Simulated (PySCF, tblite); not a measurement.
# C4H9FGeSi: geometry, infrared bands and NMR shifts

Aim: predict the infrared bands and NMR shifts of C4H9FGeSi (`FC1=C[SiH2][GeH2][CH2]C1`).

Programs: tblite 0.8.0 and PySCF 2.14.0, with density-fitted response routines of our own. Each step states its level of theory. These are calculated values for one molecule in the gas phase, unless marked as measured. Atoms are numbered from 0 throughout.

### 1 Starting geometry

16 atoms, charge 0, multiplicity 1; geometry from: force field or distance geometry start.

Bonds of the start (Å): F0–C1 1.36, C1–C2 1.36, C2–Si3 1.85, Si3–Ge4 2.30, Ge4–C5 1.95, C5–C6 1.54, C6–C1 1.51, C2–H7 1.09, Si3–H8 1.46, Si3–H9 1.48, Ge4–H10 1.56, Ge4–H11 1.55, C5–H12 1.12, C5–H13 1.10, C6–H14 1.12, C6–H15 1.10.

### 2 Relaxing the molecule with GFN2-xTB

Job settings and geometry (Å):

```
{"job": {"kind": "relax", "xc": "GFN2-xTB", "basis": "xTB"}, "charge": 0, "multiplicity": 1}
F      0.456100     2.709800     1.129800
C      0.408500     1.536900     0.446800
C      1.528700     0.761100     0.463200
Si     1.615700    -0.871700    -0.392000
Ge    -0.523900    -1.692900    -0.210500
C     -1.533700    -0.098300     0.281400
C     -0.862200     1.170400    -0.279800
H      2.399000     1.099900     1.016900
H      1.955000    -0.687200    -1.800700
H      2.579800    -1.763100     0.288700
H     -0.997300    -2.221600    -1.597900
H     -0.639600    -2.773900     0.889800
H     -1.600100    -0.035400     1.401400
H     -2.552000    -0.191800    -0.128700
H     -1.582800     2.018600    -0.170400
H     -0.658900     1.048100    -1.349400
```

Launch:

```
$ OMP_NUM_THREADS=1 python probes_run.py task.json out
```

The driver reads the jobs from task.json and runs them one after another.

What it wrote:

```text
step      E/eV     max force
  0    -585.07658    2.234
  1    -585.16896    1.560
  2    -585.21132    0.504
  3    -585.24687    0.490
  4    -585.28183    0.554
  5    -585.30112    0.439
  6    -585.32104    0.335
  7    -585.33438    0.385
  8    -585.34587    0.292
  9    -585.35167    0.234
 10    -585.35465    0.109
 11    -585.35692    0.139
 12    -585.35944    0.157
 13    -585.36171    0.134
 14    -585.36308    0.082
 15    -585.36369    0.072
 16    -585.36405    0.046
 17    -585.36438    0.050
 18    -585.36472    0.041
 19    -585.36501    0.051
 20    -585.36524    0.044
 21    -585.36543    0.038
 22    -585.36555    0.029
 23    -585.36561    0.016
 24    -585.36566    0.015
 25    -585.36572    0.018
 26    -585.36578    0.025
 27    -585.36585    0.025
 28    -585.36591    0.017
 29    -585.36595    0.017
 30    -585.36601    0.024
 31    -585.36607    0.025
 32    -585.36614    0.030
 33    -585.36621    0.026
 34    -585.36627    0.017
 35    -585.36633    0.020
 36    -585.36638    0.018
 37    -585.36644    0.020
 38    -585.36650    0.020
 39    -585.36658    0.024
 40    -585.36667    0.025
 41    -585.36675    0.024
 42    -585.36684    0.023
 43    -585.36693    0.021
 44    -585.36701    0.023
 45    -585.36708    0.027
 46    -585.36718    0.037
 47    -585.36731    0.039
 48    -585.36748    0.033
 49    -585.36767    0.032
 50    -585.36787    0.042
 51    -585.36812    0.064
 52    -585.36847    0.073
 53    -585.36886    0.057
 54    -585.36919    0.044
 55    -585.36939    0.043
 56    -585.36955    0.037
 57    -585.36973    0.036
 58    -585.36992    0.035
 59    -585.37009    0.029
 60    -585.37021    0.024
 61    -585.37030    0.022
 62    -585.37040    0.029
 63    -585.37050    0.028
 64    -585.37060    0.030
 65    -585.37070    0.028
 66    -585.37080    0.026
 67    -585.37089    0.020
 68    -585.37096    0.021
 69    -585.37101    0.019
 70    -585.37105    0.013
 71    -585.37106    0.009
```

Along the way: (not every step is listed)

| step | energy from step 0 (eV) | largest force (eV/Å) |
| --- | --- | --- |
| 0 | 0.0000 | 2.2336 |
| 1 | -0.0924 | 1.5596 |
| 2 | -0.1347 | 0.5036 |
| 3 | -0.1703 | 0.4896 |
| 4 | -0.2052 | 0.5540 |
| 5 | -0.2245 | 0.4387 |
| 6 | -0.2445 | 0.3351 |
| 7 | -0.2578 | 0.3847 |
| 8 | -0.2693 | 0.2923 |
| 13 | -0.2851 | 0.1339 |
| 18 | -0.2881 | 0.0409 |
| 23 | -0.2890 | 0.0158 |
| 28 | -0.2893 | 0.0174 |
| 33 | -0.2896 | 0.0263 |
| 38 | -0.2899 | 0.0200 |
| 43 | -0.2903 | 0.0211 |
| 48 | -0.2909 | 0.0334 |
| 53 | -0.2923 | 0.0571 |
| 58 | -0.2933 | 0.0348 |
| 63 | -0.2939 | 0.0277 |
| 66 | -0.2942 | 0.0263 |
| 67 | -0.2943 | 0.0203 |
| 68 | -0.2944 | 0.0213 |
| 69 | -0.2944 | 0.0191 |
| 70 | -0.2945 | 0.0134 |
| 71 | -0.2945 | 0.0093 |

Distances of close pairs at the start and the end, largest changes first:

| bond | before (Å) | after (Å) | change (Å) |
| --- | --- | --- | --- |
| Ge4–H10 | 1.558 | 1.512 | -0.046 |
| Si3–Ge4 | 2.299 | 2.340 | +0.041 |
| C1–C2 | 1.363 | 1.326 | -0.037 |
| Ge4–H11 | 1.547 | 1.510 | -0.037 |
| Ge4–C5 | 1.950 | 1.987 | +0.036 |
| C5–H12 | 1.124 | 1.091 | -0.033 |
| C2–Si3 | 1.845 | 1.876 | +0.030 |
| C6–H14 | 1.118 | 1.093 | -0.025 |

The final coordinates are the input of the step that follows.

### 3 Vibrational analysis with GFN2-xTB

Job settings and geometry (Å):

```
{"job": {"kind": "ir", "xc": "GFN2-xTB", "basis": "xTB"}, "charge": 0, "multiplicity": 1}
F      0.423780     2.741335     0.936626
C      0.419266     1.505544     0.361816
C      1.541402     0.799489     0.382306
Si     1.708415    -0.929053    -0.326691
Ge    -0.499323    -1.704239    -0.294587
C     -1.515750    -0.125806     0.356077
C     -0.916045     1.163225    -0.219915
H      2.395397     1.256182     0.864209
H      2.251462    -0.857923    -1.688124
H      2.626010    -1.696841     0.518218
H     -1.096852    -2.058561    -1.638056
H     -0.881514    -2.891444     0.556759
H     -1.493663    -0.077492     1.445971
H     -2.564987    -0.183679     0.064501
H     -1.584196     2.006326    -0.024043
H     -0.821002     1.061881    -1.306477
```

What it wrote:

```text
mode    cm-1     km/mol
  1      37.2      1.62
  2     152.5      1.37
  3     164.1      1.02
  4     197.1      2.38
  5     278.1      8.09
  6     315.2     29.46
  7     373.6     12.68
  8     394.9     10.57
  9     415.7     13.80
 10     454.1      8.38
 11     534.7     13.80
 12     557.3     39.62
 13     563.1     27.93
 14     584.9    259.28
 15     609.8    123.80
 16     656.0    117.27
 17     751.6    193.99
 18     771.7    240.97
 19     798.9    108.45
 20     821.8     41.99
 21     868.2    183.27
 22     902.5      8.42
 23     932.7     10.23
 24    1039.6     70.27
 25    1074.5     44.00
 26    1121.7     23.61
 27    1179.6      2.58
 28    1252.3     30.14
 29    1265.2      2.57
 30    1341.3     21.96
 31    1462.4      4.17
 32    1472.1      4.78
 33    1679.5    182.91
 34    1886.1    386.43
 35    1955.3    531.05
 36    2211.3    318.23
 37    2236.0    301.07
 38    2925.2     22.42
 39    2960.6     41.34
 40    2970.1     24.89
 41    2978.3     35.45
 42    3057.8     16.57
```

The strongest bands and the atoms that carry them (share of the mass-weighted mode):

| cm⁻¹ | km/mol | atoms |
| --- | --- | --- |
| 585 | 259.3 | H10 47 %, H11 16 %, H8 11 % |
| 752 | 194.0 | C5 14 %, C2 12 %, H10 12 %, H13 11 % |
| 772 | 241.0 | H8 38 %, H9 35 % |
| 868 | 183.3 | H10 47 %, H11 46 % |
| 1886 | 386.4 | H10 58 %, H11 41 % |
| 1955 | 531.0 | H11 57 %, H10 41 % |
| 2211 | 318.2 | H8 96 % |
| 2236 | 301.1 | H9 96 % |

### 4 Nuclear shieldings: PBE0/pcSseg-1

The job, as its differences from that of step 3:

```diff
@@ -1,2 +1,2 @@
-{"job": {"kind": "ir", "xc": "GFN2-xTB", "basis": "xTB"}, "charge": 0, "multiplicity": 1}
+{"job": {"kind": "nmr", "xc": "PBE0", "basis": "pcSseg-1"}, "charge": 0, "multiplicity": 1}
 F      0.423780     2.741335     0.936626
```

With the program's defaults for keys left out, this is: GIAO PBE0/pcSseg-1 NMR shielding, non-relativistic, gas phase.

What it wrote:

```text
coarse grid: 62096 points
cycle   1  E = -2623.1408330904  dE =  7.871e-02  |g| = 9.842e-01  |ddm| = 3.770e+00
cycle   2  E = -2623.0770513135  dE =  6.378e-02  |g| = 1.097e+00  |ddm| = 1.125e+00
cycle   3  E = -2623.2318038916  dE = -1.548e-01  |g| = 1.518e-01  |ddm| = 7.470e-01
cycle   4  E = -2623.2360514523  dE = -4.248e-03  |g| = 6.973e-02  |ddm| = 1.642e-01
cycle   5  E = -2623.2370785463  dE = -1.027e-03  |g| = 1.305e-02  |ddm| = 6.300e-02
cycle   6  E = -2623.2371136582  dE = -3.511e-05  |g| = 4.453e-03  |ddm| = 1.384e-02
cycle   7  E = -2623.2371174406  dE = -3.782e-06  |g| = 9.139e-04  |ddm| = 4.348e-03
final grid: 129752 points
cycle   8  E = -2623.2370964833  dE =  3.998e-08  |g| = 1.335e-03  |ddm| = 2.994e-03
cycle   9  E = -2623.2370960803  dE =  4.030e-07  |g| = 2.059e-03  |ddm| = 2.746e-03
cycle  10  E = -2623.2370968203  dE = -7.400e-07  |g| = 1.376e-04  |ddm| = 1.587e-03
cycle  11  E = -2623.2370968246  dE = -4.326e-09  |g| = 3.699e-05  |ddm| = 1.569e-04
cycle  12  E = -2623.2370968249  dE = -2.569e-10  |g| = 7.834e-06  |ddm| = 4.152e-05
converged SCF energy = -2623.2370968249

GIAO shielding tensors (ppm)
atom      isotropic    diamagn.    paramagn.     s11        s22        s33       span
  0 F      197.019     474.193    -277.174     93.609    234.652    262.796    169.187
  1 C        0.266     251.266    -251.000   -119.333     53.089     67.043    186.376
  2 C       94.651     263.327    -168.676      0.567    107.863    175.524    174.957
  3 Si     439.307     880.162    -440.855    417.355    430.194    470.373     53.017
  4 Ge    1607.319    2757.749   -1150.430   1529.854   1591.360   1700.743    170.889
  5 C      175.012     250.674     -75.662    158.729    177.418    188.888     30.159
  6 C      154.752     251.345     -96.593    143.881    153.765    166.610     22.729
  7 H       26.399      29.199      -2.800     23.163     27.102     28.931      5.769
  8 H       27.367      27.755      -0.388     23.762     24.513     33.825     10.063
  9 H       27.381      27.939      -0.558     23.562     24.948     33.632     10.070
 10 H       28.102      30.012      -1.910     21.665     22.444     40.196     18.531
 11 H       27.982      29.536      -1.554     21.242     22.093     40.611     19.369
 12 H       30.690      31.549      -0.859     25.649     28.712     37.711     12.062
 13 H       30.306      30.768      -0.462     24.173     28.186     38.560     14.386
 14 H       28.973      29.841      -0.868     23.444     27.927     35.548     12.104
 15 H       29.487      31.439      -1.952     26.111     27.720     34.630      8.519
```

Run time: 64 s. Hardware: 1 thread of Arm Neoverse N1, shared host; peak memory 1 GiB.

Shifts follow as δ = σ(reference) − σ, with reference shieldings (ppm) from runs at the same level and on the same kind of geometry: 1H TMS 31.72, 13C TMS 186.9, 29Si TMS 349.2, 19F CFCl3 170.9, 73Ge GeMe4 1331. The references are single molecules in the gas phase, so shifts against H2O, NH3, PH3, H3PO4 or CFCl3 are not on the usual liquid scales and can be off by tens of ppm. Atoms listed in one row are averaged.

| atoms | environment | σ (ppm) | δ (ppm) |
| --- | --- | --- | --- |
| C1 | fully substituted alkene carbon | 0.3 | 186.7 |
| C2 | alkene CH | 94.7 | 92.3 |
| C6 | allylic sp3 CH2 | 154.8 | 32.2 |
| C5 | sp3 CH2 bonded to Ge | 175.0 | 11.9 |
| H7 | hydrogen on an alkene CH | 26.40 | 5.32 |
| H8, H9 | hydrogen on a silicon bonded to C, Ge, in a 6-membered ring | 27.37 | 4.34 |
| H10, H11 | hydrogen on a germanium bonded to C, Si, in a 6-membered ring | 28.04 | 3.68 |
| H14, H15 | hydrogen on an allylic sp3 CH2 | 29.23 | 2.49 |
| H12, H13 | hydrogen on an sp3 CH2 bonded to Ge | 30.50 | 1.22 |
| F0 | vinylic fluorine | 197.0 | -26.1 |
| Si3 | silicon bonded to C, Ge, 2 H, in a 6-membered ring | 439.3 | -90.1 |
| Ge4 | germanium bonded to C, Si, 2 H, in a 6-membered ring | 1607 | -276 |

Charges from the same density, by scheme (e):

| atoms | Mulliken | IAO | Hirshfeld | ESP fit |
| --- | --- | --- | --- | --- |
| F0 | -0.28 | -0.28 | -0.09 | -0.21 |
| C1 | 0.23 | 0.32 | 0.10 | 0.29 |
| C2 | -0.45 | -0.51 | -0.19 | -0.51 |
| Si3 | 0.61 | 0.49 | 0.25 | 0.38 |
| Ge4 | -0.05 | 0.32 | 0.23 | 0.05 |
| C5 | -0.45 | -0.48 | -0.14 | -0.13 |
| C6 | -0.24 | -0.28 | -0.08 | -0.10 |

Mayer bond orders: F0–C1 0.94, C1–C2 1.88, C2–Si3 0.88, Si3–Ge4 0.89, Ge4–C5 0.93, C5–C6 1.01, C6–C1 1.04.

Ring of atoms C1, C2, Si3, Ge4, C5, C6: NICS(0) -2.3, NICS(1) -2.6, NICS(1)zz 2.5 ppm (means of both faces).

### 5 What came out

| quantity | value |
| --- | --- |
| strongest single infrared mode (GFN2-xTB) | 1955 cm⁻¹, 531 km/mol |
| zero-point energy (GFN2-xTB) | 68.9 kcal/mol |
| 13C shifts against TMS (PBE0/pcSseg-1) | 186.7, 92.3, 32.2, 11.9 ppm |
| 1H shifts against TMS (PBE0/pcSseg-1, means over atoms taken as alike) | 5.32, 4.34, 3.68, 2.49, 1.22 ppm |
| 19F shifts against CFCl3 (PBE0/pcSseg-1) | -26.1 ppm |
| 29Si shifts against TMS (PBE0/pcSseg-1) | -90.1 ppm |
| 73Ge shifts against GeMe4 (PBE0/pcSseg-1) | -276 ppm |

In words: Over 71 steps the energy fell by 0.294 eV; of the close pairs, Ge4–H10 changed most, 1.558 to 1.512 Å. No mode is imaginary among the 42: a minimum at this level. The strongest single mode, at 1955 cm⁻¹, moves mainly H11 and H10. Unscaled tight-binding wavenumbers are off by several per cent, some by more. Its intensities can rank the bands wrongly. The most deshielded hydrogen is H7 (hydrogen on an alkene CH), at 5.32 ppm: olefinic region. At PBE0/pcSseg-1: The largest span, 186 ppm, is at C1, where the paramagnetic term is -251 ppm. Spin-orbit coupling is left out, which matters for shieldings and couplings at and beside the heavy atoms.
